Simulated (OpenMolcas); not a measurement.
# Nb³⁺ among point charges: CASSCF levels and susceptibility

Aim: the splitting of the states of Nb³⁺ in the field of 5 point charges, its lowest levels with spin-orbit coupling and its magnetic susceptibility.

The numbers are computed with OpenMolcas 26.06 (state-averaged CASSCF, spin-orbit coupling by RASSI with atomic mean-field integrals), except any that are marked as measured or tabulated.

1 further run of the same task is left out (it didn't finish).

### Step 1. The atom as given

| Quantity | Value |
| --- | --- |
| Species | Nb³⁺ (niobium, Z = 41, 38 electrons) |
| Basis | ANO-RCC-VDZP [6s5p3d1f], 43 functions |
| Scalar Hamiltonian | DKH2, point nucleus |
| Inactive shells | 1s 2s 2p 3s 3p 3d 4s 4p |
| Active space | 2 electrons in 5 orbitals (4d) |
| Some configurations of this space | 4d² |
| Orbitals | optimised for each spin and parity, averaged over all roots |

Outer shells as boxes (Hund's rule):

4d2
```
4d [↑ ][↑ ][  ][  ][  ]
```

The ion sits among 5 point charges of -2 e arranged as a square pyramid (C4v), 1.92 Å from the ion, with the axial distance 1.651 Å. The active orbitals were held to one l.

Each step is its own input file, run in one work folder so that later steps find the files of earlier ones. Labels, J, g values, rates, χT and fits are worked out afterwards by a script from the matrices that RASSI stores.

### Step 2. Basis and integrals

a.inp

```
&GATEWAY
Coord
1

Nb 0.0 0.0 0.0
Basis=ANO-RCC-VDZP
Group=NoSym
NoMove
AngMom=0.0 0.0 0.0
AMFI
XField
5 Angstrom 0
1.920000 0.000000 0.000000 -2.000000
0.000000 1.920000 0.000000 -2.000000
-1.920000 0.000000 0.000000 -2.000000
0.000000 -1.920000 0.000000 -2.000000
0.000000 0.000000 1.651200 -2.000000
&SEWARD
```

Started as:

```console
$ OMP_NUM_THREADS=1 MOLCAS_MEM=1689 MOLCAS_PROJECT=a pymolcas a.inp > a.log
```

The log of the run:

```text
Basis set label: NB.ANO-RCC...6S5P3D1F.

      Electronic valence basis set:
      ------------------
      Associated Effective Charge  41.000000 au
      Associated Actual Charge     41.000000 au
      Nuclear Model: Point charge

      Shell  nPrim  nBasis  Cartesian Spherical Contaminant
         s      21       6        X
         p      18       5        X
         d      13       3                 X
         f       6       1                 X
                  Relativistic Douglas-Kroll-Hess integrals:
                    - DKH order of Hamiltonian: 2
                    - DKH order of Properties : 0
                  Atomic mean-field integrals
```

### Step 3. Reference wave functions, triplets, 10 roots

a.inp

```
&RASSCF
FileOrb=start.orb
Symmetry=1
Spin=3
nActEl=2 0 0
Inactive=18
Ras2=5
CIRoot=10 10 1
SDav=10
CIMx=300
Iter=120 100
PrWF=0.3
OrbListing=Nothing
MaxOrb=0
SupSym
1
15 10 11 12 13 14 19 20 21 22 23 32 33 34 35 36
>>> COPY $Project.JobIph JOB001
```

start.orb holds the contracted functions of the basis, ordered by shell, or the orbitals of the step before.

The log of the run, shortened:

```text
[...]
      Number of active orbitals                  5
[...]
      Spin quantum number                      1.0
[...]
      Active orbitals                            5
[...]
      Number of CSFs                            10
      Number of root(s) required                10
[...]
      Convergence after  9 iterations
[...]
      Natural orbitals and occupation numbers for root  1
      sym 1:   0.007286   0.992714  -0.000000   0.992714   0.007286
      Natural orbitals and occupation numbers for root  2
      sym 1:   0.996437   0.996437   0.000000   0.003563   0.003563
      Natural orbitals and occupation numbers for root  3
      sym 1:   0.996437  -0.000000   0.003563   0.996437   0.003563
::    RASSCF root number  1 Total energy:  -3823.88979314
::    RASSCF root number  2 Total energy:  -3823.85736351
::    RASSCF root number  3 Total energy:  -3823.85736351
[...]
::    RASSCF root number  7 Total energy:  -3823.74543526
::    RASSCF root number  8 Total energy:  -3823.74543526
::    RASSCF root number  9 Total energy:  -3823.68761017
::    RASSCF root number 10 Total energy:  -3823.65713752
```

### Step 4. CASSCF: singlets, 15 roots

a.inp

```
&RASSCF
FileOrb=start.orb
Symmetry=1
Spin=1
nActEl=2 0 0
Inactive=18
Ras2=5
CIRoot=15 15 1
SDav=15
CIMx=300
Iter=120 100
PrWF=0.3
OrbListing=Nothing
MaxOrb=0
SupSym
1
15 10 11 12 13 14 19 20 21 22 23 32 33 34 35 36
>>> COPY $Project.JobIph JOB002
```

Started as:

```console
$ OMP_NUM_THREADS=1 MOLCAS_MEM=1689 MOLCAS_PROJECT=a pymolcas a.inp > a.log
```

The log of the run, shortened:

```text
[...]
      Number of active orbitals                  5
[...]
      Spin quantum number                      0.0
[...]
      Active orbitals                            5
[...]
      Number of CSFs                            15
      Number of root(s) required                15
[...]
      Convergence after  7 iterations
[...]
      Natural orbitals and occupation numbers for root  1
      sym 1:  -0.000000   0.994943   0.005057   0.005057   0.994943
      Natural orbitals and occupation numbers for root  2
      sym 1:   0.001595   0.998405   0.001595  -0.000000   0.998405
      Natural orbitals and occupation numbers for root  3
      sym 1:   0.010309   0.877362   0.003182   0.231785   0.877362
::    RASSCF root number  1 Total energy:  -3823.85104988
::    RASSCF root number  2 Total energy:  -3823.85075608
::    RASSCF root number  3 Total energy:  -3823.82667893
[...]
::    RASSCF root number 12 Total energy:  -3823.66502094
::    RASSCF root number 13 Total energy:  -3823.61856318
::    RASSCF root number 14 Total energy:  -3823.60022086
::    RASSCF root number 15 Total energy:  -3823.51438241
```

### Step 5. State interaction with spin-orbit coupling

a.inp

```
&RASSI
NrOfJobIphs=2 10 15
1 2 3 4 5 6 7 8 9 10
1 2 3 4 5 6 7 8 9 10 11 12 13 14 15
IphNames
JOB001
JOB002
EJob
SpinOrbit
DIPRint=1.0
SOCoupling=1000.0
Subsets=2
Property=9
'ANGMOM' 1 'ANGMOM' 2 'ANGMOM' 3 'MLTPL  1' 1 'MLTPL  1' 2 'MLTPL  1' 3
'AMFI' 1 'AMFI' 2 'AMFI' 3
SOProperty=3
'ANGMOM' 1 'ANGMOM' 2 'ANGMOM' 3
```

Started as:

```console
$ OMP_NUM_THREADS=1 MOLCAS_MEM=1689 MOLCAS_PROJECT=a pymolcas a.inp > a.log
```

The log of the run, shortened:

```text
SPIN-FREE ENERGIES:
  (Shifted by EMIN (a.u.) =      -3823.8897931440)
 SF State       Relative EMIN(au)   Rel lowest level(eV)    D:o, cm**(-1)      L_eff
     1             0.0000000000        0.0000000000              0.0000         2.7
     2             0.0324296376        0.8824553957           7117.4828         2.8
     3             0.0324296376        0.8824553957           7117.4828         2.8
    11             0.0387432645        1.0542579352           8503.1637         3.1
    12             0.0390370649        1.0622526517           8567.6454         3.1
    13             0.0631142090        1.7174251177          13851.9677         3.0
    14             0.0735918243        2.0025355543          16151.5385         3.0
    15             0.0735918243        2.0025355543          16151.5385         3.0
     4             0.1073987693        2.9224693951          23571.3053         2.6
     5             0.1073987693        2.9224693951          23571.3053         2.6
[...]
Eigenvalues of complex Hamiltonian:
   -----------------------------------
  (Shifted by EMIN (a.u.) =      -3823.8897931440)
 SO State       Relative EMIN(au)   Rel lowest level(eV)    D:o, cm**(-1)     J-value
     1            -0.0002807612        0.0000000000              0.0000         2.9
     2            -0.0001658424        0.0031270996             25.2218         2.8
     3            -0.0001658424        0.0031270996             25.2218         2.8
     4             0.0305386631        0.8386392592           6764.0818         2.0
     5             0.0308734202        0.8477484629           6837.5525         2.1
     6             0.0323611960        0.8882329066           7164.0815         2.3
     7             0.0323611960        0.8882329066           7164.0815         2.3
     8             0.0335474782        0.9205132880           7424.4404         2.1
     9             0.0336192030        0.9224650189           7440.1821         2.2
    10             0.0387710011        1.0626525886           8570.8711         2.4
    11             0.0394220258        1.0803678722           8713.7545         2.5
[...]
```

These steps took 3.3 s in all on 1 thread of Intel Xeon 6975P-C (Granite Rapids), shared host.

States without spin-orbit coupling:

| state | degeneracy | E (cm-1) | free-ion L (%) |
| --- | --- | --- | --- |
| triplet | 1 | 0 | F (86) |
| triplet | 2 | 7117 | F (91) |
| singlet | 1 | 8503 | G (51) |
| singlet | 1 | 8568 | G (55) |
| singlet | 1 | 13852 | G (55) |
| singlet | 2 | 16152 | D (53) |
| triplet | 2 | 23571 | F (80) |
| triplet | 1 | 27600 | F (100) |
| singlet | 1 | 29532 | G (57) |
| singlet | 2 | 31618 | G (83) |
| triplet | 2 | 31683 | P (71) |
| singlet | 2 | 38401 | G (70) |
| singlet | 1 | 38604 | D (51) |
| triplet | 1 | 44374 | P (86) |
| singlet | 1 | 49332 | G (100) |
| triplet | 1 | 51062 | F (100) |
| singlet | 1 | 59528 | G (47) |
| singlet | 1 | 63554 | D (55) |
| singlet | 1 | 82393 | S (46) |

With spin-orbit coupling:

```
E (cm-1)  Degeneracy  2S+1               g
     0.0           1     3                
    25.2           2     3  0.00 0.00 3.99
    6764           1     3                
    6838           1     3                
    7164           2     3  0.00 0.00 2.31
    7424           1     3                
    7440           1     3                
    8571           1     1                
    8714           1     1                
   13895           1     1                
   16170           2     1  0.00 0.00 1.33
   23627           1     3                
   23638           2     3  0.00 0.00 0.32
   23640           1     3                
   23641           1     3                
   23664           1     3                
   27669           2     3  0.00 0.00 3.78
   27683           1     3                
   29558           1     1                
   31616           2     1  0.00 0.00 1.01
   31705           1     3                
   31719           1     3                
   31793           1     3                
   31811           1     3
```

Principal g values are given for doublets only; a zero marks a field direction without first-order Zeeman splitting.

Powder χT (cm³ K/mol): 0.09 at 2 K, 0.23 at 5 K, 0.44 at 10 K, 0.69 at 20 K, 0.84 at 50 K, 0.88 at 100 K, 0.89 at 150 K, 0.90 at 200 K, 0.91 at 250 K, 0.91 at 300 K.

Orbitals of the lowest block (energies include the constant potential of the surroundings):

| shell | space | energy (hartree) | mean occupation | ⟨r²⟩ (bohr²) |
| --- | --- | --- | --- | --- |
| 1s | inactive | -699.6364 | 2.000 | 0.00172 |
| 2s | inactive | -99.2178 | 2.000 | 0.0292 |
| 2p | inactive | -88.2337 | 6.000 | 0.0231 |
| 3s | inactive | -16.3949 | 2.000 | 0.222 |
| 3p | inactive | -12.6932 | 6.000 | 0.228 |
| 3d | inactive | -6.6243 | 10.000 | 0.224 |
| 4s | inactive | -1.0341 | 2.000 | 1.53 |
| 4p | inactive | 0.0894 | 6.000 | 1.86 |
| 4d | RAS2 |  | 2.000 | 4.62 |

### Step 6. Outcome

```
                                            quantity                                value
                                              method                               CASSCF
                              spin-free ground state  triplet, 1-fold in its orbital part
first state of the same spin within the active space                 triplet at 7120 cm⁻¹
                                        lowest level                               1-fold
                                          next level                            25.2 cm⁻¹
                                         χT at 300 K                       0.91 cm³ K/mol
                           effective moment at 300 K                              2.70 μB
```

**Reading.** The spin-free ground state (triplet) comes to 86 % from free-ion F terms and keeps the highest spin of the shell. χT at 300 K is 0.91, against 1.00 cm³ K/mol for the spin alone, so spin-orbit coupling lowers it. The field of point charges can differ much from that of real complexes. This is an electrostatic model: the charges have no orbitals.
